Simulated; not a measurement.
# Nb (Nb (100), 6 layers): how the settings move a relaxation

Question: which choices in the input matter for Nb (Nb (100), 6 layers)?

Computed with an electronic-structure code (reference: DFT, PBE, PAW with the program's default frozen-core files, scalar-relativistic, unless a step's input says otherwise).

## 1. The system as given

The structure is tetragonal, space group P4/nmm (No. 129). Conventional cell: a = 3.311 Å, b = 3.311 Å, c = 24.278 Å, α = 90.00°, β = 90.00°, γ = 90.00°. Around Nb (site symmetry 4mm) lie 4 Nb at 2.87 Å. Nb (site symmetry 4mm) is surrounded by 8 Nb at 2.87 Å.

Structure file:

```
CELL_PARAMETERS angstrom
3.31123 0.00000 0.00000
0.00000 3.31123 0.00000
0.00000 0.00000 24.27810
ATOMIC_POSITIONS crystal
Nb 0.25000 0.25000 0.32952
Nb 0.75000 0.75000 0.39771
Nb 0.25000 0.25000 0.46590
Nb 0.75000 0.75000 0.53410
Nb 0.25000 0.25000 0.60229
Nb 0.75000 0.75000 0.67048
```

## 2. The reference run

input.yaml

```yaml
crystal:
  lattice:
    - [3.3112325465, 0.0, 0.0]
    - [0.0, 3.3112325465, 0.0]
    - [0.0, 0.0, 24.2781]
  atoms:
    - { symbol: Nb, position: [0.25, 0.25, 0.3295154611] }
    - { symbol: Nb, position: [0.75, 0.75, 0.3977092767] }
    - { symbol: Nb, position: [0.25, 0.25, 0.4659030922] }
    - { symbol: Nb, position: [0.75, 0.75, 0.5340969078] }
    - { symbol: Nb, position: [0.25, 0.25, 0.6022907233] }
    - { symbol: Nb, position: [0.75, 0.75, 0.6704845389] }
kpoints:
  mp_grid: { grid: [10, 10, 1] }
scf:
  occupations: { method: fermi_dirac, width: 0.05 }
hamiltonian:
  xc: pbe
  pseudopotentials: { kind: paw }
output:
  forces: true
  stress: true
  eigenvalues: true
relax:
  f_tol: 0.01
  max_steps: 40
efield:
  axis: 3
  amplitude: 0
  dipole_correction: true
```

On the command line:

```bash
$ dft run input.yaml --threads 2 --pin off --max-ram 5120MiB --backend cpu --events-out ev --progress --plain --runs-dir out
```

Excerpt of the output:

```text
[...]
Basis set: ecut = 420 eV, 5265 PW (Γ), exchange–correlation on 48×48×360 points (8 copies of the dense FFT grid, shifted against one another)
[...]
k-points: 21 of 100
[...]
SCF iter   1: F=—  HF=-27310.498171 eV  |F-HF|=—  |Δ(HF+E_count)|=         —  Δρ=1.31e-2  dr2=8.53e0  ethr=1.77e-3  p=0.000 e·Å  D=6.35e-14 V/Å  ΔV_dip=-0.00 eV  dr2_dipole=7.67e-7  V_vac-E_F(+/−)=4.02/4.02 eV  ⟨swp⟩=9.0  Hψ=4567  notcnv=0
[...]
preconditioner: auto → LDOS  [metal: Δε(μ)=0.019 eV  Ē_g=3.027 eV  σ=0.050 eV  W_gap=0.10  n_scr=52 (ndim 8)  ℏωp=12.5 eV  f_vac=0.506  D(μ)=4.01/eV (n_scr^D=12)  β→1.0]
SCF iter   2: F=—  HF=-27310.684803 eV  |F-HF|=—  |Δ(HF+E_count)|=   1.87e-1  Δρ=2.06e-2  dr2=1.93e1  ethr=1.77e-3  p=-0.000 e·Å  D=-1.76e-4 V/Å  ΔV_dip=0.00 eV  dr2_dipole=5.28e-5  V_vac-E_F(+/−)=3.21/3.21 eV  ⟨swp⟩=3.2  Hψ=1689  notcnv=0  defer=6  recentre
[...]
relax step   1: F+E_penalty+E_count = -27310.27859968 eV  Δ(F+E_penalty+E_count) = +0.000e0 eV  max|allowed force component| = 1.217e0 eV/Å  Δτ_max = 0.0000 Å  (9 SCF iters, dr2 threshold 2.50e-6 eV, accepted)
[...]
relax step   2: F+E_penalty+E_count = -27310.39720162 eV  Δ(F+E_penalty+E_count) = -1.186e-1 eV  max|allowed force component| = 9.716e-1 eV/Å  Δτ_max = 0.1948 Å  (6 SCF iters, dr2 threshold 9.25e-5 eV, accepted)
[...]
relax step   3: F+E_penalty+E_count = -27310.54973253 eV  Δ(F+E_penalty+E_count) = -1.525e-1 eV  max|allowed force component| = 1.687e-1 eV/Å  Δτ_max = 0.1192 Å  (7 SCF iters, dr2 threshold 5.90e-5 eV, accepted)
[...]
relax step   4: F+E_penalty+E_count = -27310.55463389 eV  Δ(F+E_penalty+E_count) = -4.901e-3 eV  max|allowed force component| = 5.806e-2 eV/Å  Δτ_max = 0.0462 Å  (7 SCF iters, dr2 threshold 1.78e-6 eV, accepted)
[...]
relax step   5: F+E_penalty+E_count = -27310.55692148 eV  Δ(F+E_penalty+E_count) = -2.288e-3 eV  max|allowed force component| = 8.233e-3 eV/Å  Δτ_max = 0.0202 Å  (7 SCF iters, dr2 threshold 2.11e-7 eV, accepted)
[...]
SCF iter   1: F=—  HF=-27310.556941 eV  |F-HF|=—  |Δ(HF+E_count)|=         —  Δρ=2.41e-6  dr2=7.10e-8  ethr=9.20e-11  p=-0.000 e·Å  D=-3.83e-8 V/Å  ΔV_dip=0.00 eV  dr2_dipole=1.92e-13  V_vac-E_F(+/−)=3.57/3.57 eV  ⟨swp⟩=1.7  Hψ=2512  notcnv=0
[...]
SCF iter   2: F=-27310.556922 eV  HF=-27310.556922 eV  |F-HF|=2.84e-8  |Δ(HF+E_count)|=   1.99e-5  Δρ=1.63e-6  dr2=3.44e-8  ethr=9.10e-11  p=0.000 e·Å  D=1.26e-8 V/Å  ΔV_dip=-0.00 eV  dr2_dipole=8.92e-13  V_vac-E_F(+/−)=3.57/3.57 eV  ⟨swp⟩=4.8  Hψ=3100  notcnv
[...]
relax step   6: F+E_penalty+E_count = -27310.55692151 eV  Δ(F+E_penalty+E_count) = -2.572e-8 eV  max|allowed force component| = 8.368e-3 eV/Å  Δτ_max = 0.0000 Å  (2 SCF iters, accepted)
SCF converged after 2 iterations
Free energy (F): -27310.556922 eV
[...]
E sigma→0 (E₀):  -27310.534998 eV
[...]
Fermi energy:    5.316656 eV
Dipole field:    D = -0.000001 V/Å  (p = -0.000002 e·Å, saw-weighted, corrected)
[...]
  P = ⅓ Tr σ = -0.6486 GPa (-6.486 kbar)
[...]
--- Relaxed structure (6 steps of the walk, 6 accepted, 0 SCFs on fresh bases) ---
[...]
```

It took 72 s on 2 threads of Arm Neoverse V1, shared host; peak memory 0.57 GiB.

## 3. Changed: hubbard.sites [{species: Nb, l: d, u_eff: 2.0}], hubbard.double_counting fll

input.yaml, as its differences from that of step 2:

```diff
@@ -19,2 +19,3 @@
   pseudopotentials: { kind: paw }
+  hubbard: { sites: [{ species: Nb, l: d, u_eff: 2.0 }], double_counting: fll }
 output:
@@ -23,2 +24,6 @@
   eigenvalues: true
+  write_density: true
+  write_potential: true
+  elf: true
+  volumetric_format: npy
 relax:
```

On the command line:

```bash
$ dft run input.yaml --threads 2 --pin off --max-ram 5120MiB --backend cpu --events-out ev --progress --plain --runs-dir out
```

Log:

```text
Warning: output.stress: scf.convergence.dr2_threshold = 1e-7 eV (the SCF's general default) is looser than the 6e-10 eV advised for a printed stress (1e-10 eV for each atom of the cell: 6). What an SCF threshold leaves in a stress goes as its square root, and in the free energy as the threshold itself, and one threshold admits the most on a small cell: of the crystals measured, under no hybrid functional and no lock of the moments, on runs that ended without the residual-converged pass, on stresses that held no estimate of that error, the worst erred by over 100 MPa in a component at 1e-7 eV an atom and by under 5 at 1e-10. Every solve of this run answers to scf.convergence.dr2_threshold, and the tensor of one is reported: a single SCF on the reported geometry and on this run's grids (its basis.xc_grid and basis.ecutrho_ratio typed), with scf.convergence.dr2_threshold at 6e-10 eV or tighter, prints it and tightens no other solve. Else set scf.convergence.dr2_threshold to 6e-10 eV or tighter. The threshold is an SCF's pass mark: one that does not reach it within its budget of iterations ends unconverged, or closes short of it on a stop that the run arms, and scf.convergence.dr2_threshold's page says what that costs each kind of run
Nb: projections on atomic orbitals take those of the free atom [Ar 3d10] 4s2 4p6 4d4 5s1, of charge +0.00 (hamiltonian.pseudopotentials.projection_atoms); the dataset's partial waves leave at most 4.9e-6 of an orbital's norm unspanned inside its sphere
Engine: dft
Pseudopotentials: kind: paw
Pseudopotential: Nb, paw, valence charge 13, recommended cutoff 420 eV (normal)
Functional definition: PBE
  parameter kappa = 0.804
  parameter beta = 0.06672455060314922
  exchange = pbe_x(kappa = kappa, mu = beta*pi^2/3)
  correlation = pbe_c(beta = beta)
Crystal: 6 atoms, lattice volume = 266.191 Å³
Basis set: ecut = 420 eV, 5265 PW (Γ), exchange–correlation on 48×48×360 points (8 copies of the dense FFT grid, shifted against one another)
Bands: 47, of which v1, the nominal top of the filled ones, is band 39 counted from 1 (38 counted from 0)
Symmetry: 8 space group operations
k-points: 21 of 100
Non-local potential: Nb, projectors of the file, l = 0: 3, l = 1: 2, l = 2: 2, l = 3: 1
PAW form: soft (Blöchl's): semilocal exchange-correlation on the pseudo side does not see the compensation charge
PAW one-centre angular grid: Nb, 590 points (default); XC on 64 Gauss nodes
Initial density: superposition of atomic densities (neutral atoms: chi_scale 0, normalization atom)
Initial wavefunctions: pseudopotential atomic-orbital guess
Functional: x = pbe(κ = 0.804, μ = 0.2195149727645171), c = pbe(β = 0.06672455060314922)
SCF iter   1: F=—  HF=-27303.505398 eV  |F-HF|=—  |Δ(HF+E_count)|=         —  Δρ=6.68e-2  dr2=1.06e2  ethr=3.10e-3  p=0.000 e·Å  D=5.26e-14 V/Å  ΔV_dip=-0.00 eV  dr2_dipole=7.58e-9  V_vac-E_F(+/−)=6.32/6.32 eV  ⟨swp⟩=9.6  Hψ=4783  notcnv=0  defer=1
efield: sawtooth ramp at fractional position 0.9500 (placed from the atoms, in the widest stretch of the axis that holds none; the zero of the levels goes with the place), width 0.1000; the density the first Hamiltonian is built on has a dipole p = 0.000 e·Å; the dipole correction subtracts the counter field D = 5.26e-14 V/Å, which shifts the + side's vacuum level by -0.00 eV against the − side's; the planar-averaged density in the ramp window peaks in size at 4.0e-7 e/Å³
preconditioner: auto → LDOS  [insulator: Δε(μ)=0.145 eV  Ē_g=3.907 eV  σ=0.050 eV  W_gap=0.54  n_scr=52 (ndim 8)  ℏωp=12.5 eV  f_vac=0.496  D(μ)=2.28/eV (n_scr^D=8)  ε∞_Penn≈11.2  β→1.0]
SCF iter   2: F=—  HF=-27336.287638 eV  |F-HF|=—  |Δ(HF+E_count)|=    3.28e1  Δρ=1.78e-1  dr2=2.20e3  ethr=3.10e-3  p=-0.001 e·Å  D=-7.41e-4 V/Å  ΔV_dip=0.02 eV  dr2_dipole=6.72e-3  V_vac-E_F(+/−)=-2.50/-2.52 eV  ⟨swp⟩=14.1  Hψ=9475  notcnv=0  defer=15  recentre
SCF iter   3: F=—  HF=-27299.107828 eV  |F-HF|=—  |Δ(HF+E_count)|=    3.72e1  Δρ=4.72e-2  dr2=5.40e1  ethr=3.10e-3  p=0.000 e·Å  D=4.73e-5 V/Å  ΔV_dip=-0.00 eV  dr2_dipole=1.58e-5  V_vac-E_F(+/−)=5.38/5.38 eV  ⟨swp⟩=11.7  Hψ=6618  notcnv=1  defer=6
SCF iter   4: F=—  HF=-27296.054067 eV  |F-HF|=—  |Δ(HF+E_count)|=    3.05e0  Δρ=1.93e-2  dr2=1.22e0  ethr=3.10e-3  p=0.000 e·Å  D=3.10e-4 V/Å  ΔV_dip=-0.01 eV  dr2_dipole=3.20e-5  V_vac-E_F(+/−)=4.08/4.08 eV  ⟨swp⟩=8.0  Hψ=2960  notcnv=0  defer=9
SCF iter   5: F=—  HF=-27296.188608 eV  |F-HF|=—  |Δ(HF+E_count)|=   1.35e-1  Δρ=1.75e-2  dr2=1.48e1  ethr=1.57e-3  p=-0.001 e·Å  D=-5.90e-4 V/Å  ΔV_dip=0.01 eV  dr2_dipole=3.56e-5  V_vac-E_F(+/−)=0.98/0.96 eV  ⟨swp⟩=6.0  Hψ=2728  notcnv=0  defer=10  recentre
SCF iter   6: F=—  HF=-27295.803766 eV  |F-HF|=—  |Δ(HF+E_count)|=   3.85e-1  Δρ=8.05e-3  dr2=4.92e-1  ethr=1.57e-3  p=-0.001 e·Å  D=-4.69e-4 V/Å  ΔV_dip=0.01 eV  dr2_dipole=7.97e-6  V_vac-E_F(+/−)=2.02/2.01 eV  ⟨swp⟩=4.3  Hψ=1816  notcnv=0  defer=3
SCF iter   7: F=—  HF=-27295.756433 eV  |F-HF|=—  |Δ(HF+E_count)|=   4.73e-2  Δρ=2.34e-3  dr2=3.83e-1  ethr=6.31e-4  p=-0.001 e·Å  D=-4.52e-4 V/Å  ΔV_dip=0.01 eV  dr2_dipole=1.53e-5  V_vac-E_F(+/−)=1.89/1.88 eV  ⟨swp⟩=3.0  Hψ=1461  notcnv=0  defer=5
SCF iter   8: F=—  HF=-27295.753269 eV  |F-HF|=—  |Δ(HF+E_count)|=   3.16e-3  Δρ=1.66e-3  dr2=3.32e-1  ethr=4.90e-4  p=-0.001 e·Å  D=-5.89e-4 V/Å  ΔV_dip=0.01 eV  dr2_dipole=1.20e-5  V_vac-E_F(+/−)=1.95/1.94 eV  ⟨swp⟩=1.0  Hψ=1011  notcnv=0  defer=3
SCF iter   9: F=—  HF=-27295.744558 eV  |F-HF|=—  |Δ(HF+E_count)|=   8.71e-3  Δρ=1.58e-3  dr2=3.01e-1  ethr=4.26e-4  p=-0.001 e·Å  D=-4.88e-4 V/Å  ΔV_dip=0.01 eV  dr2_dipole=9.99e-6  V_vac-E_F(+/−)=2.13/2.12 eV  ⟨swp⟩=1.0  Hψ=985  notcnv=0  defer=3
SCF iter  10: F=—  HF=-27295.705310 eV  |F-HF|=—  |Δ(HF+E_count)|=   3.92e-2  Δρ=1.40e-3  dr2=8.20e-2  ethr=3.86e-4  p=-0.000 e·Å  D=-5.17e-5 V/Å  ΔV_dip=0.00 eV  dr2_dipole=2.90e-5  V_vac-E_F(+/−)=3.36/3.36 eV  ⟨swp⟩=2.5  Hψ=1133  notcnv=0  defer=3
SCF iter  11: F=—  HF=-27295.703242 eV  |F-HF|=—  |Δ(HF+E_count)|=   2.07e-3  Δρ=3.21e-4  dr2=2.05e-3  ethr=1.05e-4  p=-0.000 e·Å  D=-4.06e-5 V/Å  ΔV_dip=0.00 eV  dr2_dipole=6.79e-6  V_vac-E_F(+/−)=3.63/3.63 eV  ⟨swp⟩=2.0  Hψ=1205  notcnv=0  defer=4
SCF iter  12: F=—  HF=-27295.703579 eV  |F-HF|=—  |Δ(HF+E_count)|=   3.36e-4  Δρ=1.25e-4  dr2=6.15e-5  ethr=2.63e-6  p=-0.000 e·Å  D=-3.25e-5 V/Å  ΔV_dip=0.00 eV  dr2_dipole=1.34e-5  V_vac-E_F(+/−)=3.69/3.69 eV  ⟨swp⟩=2.5  Hψ=1333  notcnv=0  defer=3
SCF iter  13: F=—  HF=-27295.703585 eV  |F-HF|=—  |Δ(HF+E_count)|=   6.95e-6  Δρ=6.25e-5  dr2=1.73e-5  ethr=7.89e-8  p=-0.000 e·Å  D=-1.52e-6 V/Å  ΔV_dip=0.00 eV  dr2_dipole=2.45e-9  V_vac-E_F(+/−)=3.69/3.69 eV  ⟨swp⟩=2.9  Hψ=1469  notcnv=0  defer=3
SCF iter  14: F=—  HF=-27295.703588 eV  |F-HF|=—  |Δ(HF+E_count)|=   2.98e-6  Δρ=3.16e-5  dr2=7.51e-6  ethr=2.22e-8  p=-0.000 e·Å  D=-2.01e-6 V/Å  ΔV_dip=0.00 eV  dr2_dipole=1.96e-6  V_vac-E_F(+/−)=3.69/3.69 eV  ⟨swp⟩=2.2  Hψ=1179  notcnv=0  defer=3
iter 15 did not close the SCF: its close was put off until two iterations running show no level that it waits for move by more than its bar (scf_convergence_deferred on its scf_iter line)
SCF iter  15: F=-27295.703588 eV  HF=-27295.703589 eV  |F-HF|=9.06e-7  |Δ(HF+E_count)|=   6.56e-7  Δρ=1.15e-5  dr2=9.43e-7  ethr=3.21e-9  p=-0.000 e·Å  D=-7.07e-6 V/Å  ΔV_dip=0.00 eV  dr2_dipole=2.79e-7  V_vac-E_F(+/−)=3.69/3.69 eV  ⟨swp⟩=21.8  Hψ=10489  notcnv=0
iter 16 did not close the SCF: its close was put off until two iterations running show no level that it waits for move by more than its bar (scf_convergence_deferred on its scf_iter line)
SCF iter  16: F=-27295.703589 eV  HF=-27295.703589 eV  |F-HF|=6.68e-7  |Δ(HF+E_count)|=   1.10e-7  Δρ=4.21e-6  dr2=4.75e-7  ethr=1.21e-9  p=-0.000 e·Å  D=-2.42e-6 V/Å  ΔV_dip=0.00 eV  dr2_dipole=2.48e-7  V_vac-E_F(+/−)=3.69/3.69 eV  ⟨swp⟩=9.0  Hψ=7368  notcnv=0
SCF iter  17: F=-27295.703589 eV  HF=-27295.703589 eV  |F-HF|=1.58e-7  |Δ(HF+E_count)|=   2.37e-8  Δρ=1.84e-6  dr2=1.24e-7  ethr=6.09e-10  p=0.000 e·Å  D=4.06e-7 V/Å  ΔV_dip=-0.00 eV  dr2_dipole=4.40e-8  V_vac-E_F(+/−)=3.69/3.69 eV  ⟨swp⟩=8.5  Hψ=6745  notcnv=0
SCF 1 converged in 17 iterations: F = -27295.703589 eV  dr2 = 1.24e-7
relax step   1: F+E_penalty+E_count = -27295.70358909 eV  Δ(F+E_penalty+E_count) = +0.000e0 eV  max|allowed force component| = 1.195e0 eV/Å  Δτ_max = 0.0000 Å  (17 SCF iters, dr2 threshold 2.50e-6 eV, accepted)
[... 13 lines left out ...]
relax step   2: F+E_penalty+E_count = -27295.75945834 eV  Δ(F+E_penalty+E_count) = -5.587e-2 eV  max|allowed force component| = 1.132e0 eV/Å  Δτ_max = 0.1948 Å  (8 SCF iters, dr2 threshold 8.92e-5 eV, accepted)
[... 9 lines left out ...]
relax step   3: F+E_penalty+E_count = -27295.97169350 eV  Δ(F+E_penalty+E_count) = -2.122e-1 eV  max|allowed force component| = 1.417e-1 eV/Å  Δτ_max = 0.1185 Å  (6 SCF iters, dr2 threshold 8.00e-5 eV, accepted)
[... 13 lines left out ...]
relax step   4: F+E_penalty+E_count = -27295.97447094 eV  Δ(F+E_penalty+E_count) = -2.777e-3 eV  max|allowed force component| = 4.365e-2 eV/Å  Δτ_max = 0.0341 Å  (8 SCF iters, dr2 threshold 1.25e-6 eV, accepted)
[... 10 lines left out ...]
relax step   5: F+E_penalty+E_count = -27295.97573238 eV  Δ(F+E_penalty+E_count) = -1.261e-3 eV  max|allowed force component| = 3.877e-3 eV/Å  Δτ_max = 0.0147 Å  (7 SCF iters, dr2 threshold 1.19e-7 eV, accepted)
[... 6 lines left out ...]
relax step   6: F+E_penalty+E_count = -27295.97573238 eV  Δ(F+E_penalty+E_count) = -3.420e-10 eV  max|allowed force component| = 3.800e-3 eV/Å  Δτ_max = 0.0000 Å  (2 SCF iters, accepted)
WARN: The output density's exchange-correlation potential varies sharply where the density is thin. Do not read a vacuum level from v_tot or v_xc, or from such a field of the output density. On a cell that repeats whose density bears no net charge and no dipole along the vacuum's axis use v_es (v_loc + v_h of the components); under efield.dipole_correction with no amplitude use v_es + v_field, which holds any external_charges[].barrier, or the levels of the report's work_function block, which leave it out; under a non-zero efield.amplitude the vacuum is tilted and has no level; on a cell that repeats and bears such a dipole with no correction it is tilted too, and efield.dipole_correction with no amplitude gives each side of its ramp a level where efield: is served; in a cell that repeats whose density bears a net charge (total_charge, or a fill off its count) it is curved and has none; of a slab under crystal.periodic whose density bears no net charge use v_es, which has a level on each side, short of where the two are joined; of another it falls or rises all the way out and has none; of a slab beside external_charges read slab_vacuum_level instead, which it has where they leave it neutral. The grid or the basis barely resolves most such structure, and the values can differ between equally converged runs; as a rule a tighter scf.convergence.dr2_threshold does not remove it. Where the density itself ripples (under the LDA too) a higher basis.ecutwfc lessens it. The files hold the spikes' plane waves up to the density's cutoff. Files: v_tot_of_output_density and the like, and their columns of v_z.tsv (output.write_potential); v_xc_of_output_density and the like, and their columns of v_comp_z.tsv (output.write_potential_components). Measured: with its Gaussian average of σ = 0.25 Å subtracted twice, the exchange-correlation potential is over 0.1 eV at 1828 of the grid points where the equally averaged density (valence and model cores) is under 1e-3 e/Å³, and 0.836 eV at the most among them, at an averaged density of 8.7e-8 e/Å³. The input density's (outcome.potential() and, of a run that writes arrays, v_tot and v_xc) is over 0.1 eV, so measured, at 5 points of its own thin density, 0.105 eV at the most. See output.write_potential in the manual, Limitations
SCF converged after 2 iterations
Free energy (F): -27295.975732 eV
Harris-Foulkes:  -27295.975732 eV  (|F-HF|=7.28e-9)
Internal energy: -27295.937405 eV  (E = F + TS)
E sigma→0 (E₀):  -27295.956569 eV
Entropy (-TS):   -0.038328 eV (-6.388 meV/atom)
Fermi energy:    5.397436 eV
Dipole field:    D = 0.000001 V/Å  (p = 0.000001 e·Å, saw-weighted, corrected)
Work function:   Φ+ = 3.5081 eV   Φ− = 3.5081 eV
Levels:          The Fermi level and band energies are counted from a zero that moves with the ramp; work functions are not
--- Per-component energies (eV) ---
  E_band       = -1396.381247
  E_kinetic    = 2364.235217
  E_local      = -77956.142431  (includes V_loc(G=0)·N_el)
  E_nonlocal   = 721.541924
  E_hartree    = 37695.193705
  E_xc         = -1049.983705
  E_vxc        = -1273.206119  (∫ρ·V_xc dr)
  E_hubbard    = 14.541639  (on-site DFT+U / exact-exchange correction)
  E_vhub       = 3.454871  (the Hubbard potential's part of the band-sum identity)
  E_paw        = -18440.909940  (= ΣΔE_a)
  E_vpaw       = -646.672777  (= ΣTr[D̂ρ^β])
  E_aug_tail   = 0.000041  (compensation charges beyond the density's cutoff)
  E_efield     = 0.000000  (sawtooth field / dipole correction)
  E_vefield    = 0.000000  (∫n·V_field dr)
  E_ewald      = 29355.586145
  E_smearing   = -0.038328  (= −TS)
  E_closure    = -0.000000  (closes the sum)
  Σ components = -27295.975732   (vs F -27295.975732, Δ=0.00e0)
--- Forces (eV/Å), atoms counted from 1 ---
  atom   1  Nb     0.00000000     0.00000000     0.00272002
  atom   2  Nb     0.00000000     0.00000000     0.00379826
  atom   3  Nb    -0.00000000     0.00000000    -0.00107001
  atom   4  Nb     0.00000000     0.00000000     0.00107026
  atom   5  Nb    -0.00000000     0.00000000    -0.00380041
  atom   6  Nb     0.00000000     0.00000000    -0.00271955
  max |Σ_I F_I| component: 1.42e-6 eV/Å
--- Stress (GPa, compression-positive) ---
       -0.495109       0.000000      -0.000000
        0.000000      -0.495109       0.000000
       -0.000000       0.000000      -0.023418
  P = ⅓ Tr σ = -0.3379 GPa (-3.379 kbar)
--- Band table (eV; the first three rows and the last of 21) ---
  k-point 0: bands = ["-49.7347", "-49.7346", "-49.2003", "-49.0490", "-48.7946", "-48.7808", "-25.9428", "-25.9364", "-25.7750", "-25.7750", "-25.7675", "-25.7675", "-25.4912", "-25.3113", "-25.3113", "-25.2760", "-25.0306", "-25.0306", "-24.8756", "-24.6699", "-24.6535", "-24.6535", "-24.5733", "-24.5733", "-0.3795", "0.6111", "1.7222", "1.9068", "2.0002", "2.1112", "2.7061", "2.9173", "3.4329", "5.0175", "5.4390", "5.4517", "5.4735", "5.5436", "5.5436", "5.6934", "5.6934", "5.6935", "5.9131", "5.9131", "6.6106", "6.6106", "6.9549"]
[... 3 lines left out ...]
Occupation matrices written to <dir>
--- Relaxed structure (6 steps of the walk, 6 accepted, 0 SCFs on fresh bases) ---
  F+E_penalty+E_count = -27295.97573238 eV   max|allowed force component| = 3.800e-3 eV/Å
  atoms:
    - { symbol: Nb, position: [0.25, 0.25, 0.33633910051668625] }
    - { symbol: Nb, position: [0.75, 0.75, 0.39689058283465195] }
    - { symbol: Nb, position: [0.25, 0.25, 0.46406035971344517] }
    - { symbol: Nb, position: [0.75, 0.75, 0.5359396599461833] }
    - { symbol: Nb, position: [0.25, 0.25, 0.6031094121880449] }
    - { symbol: Nb, position: [0.75, 0.75, 0.6636608848009882] }
```

It took 1.9 min on 2 threads of Arm Neoverse V1, shared host; peak memory 0.68 GiB.

Changing the Hubbard U moves the energy by +2.43 eV/atom. The U term adds an energy of its own, so the shift says nothing about which run is better.

(Part 1 of 2 ends here.)
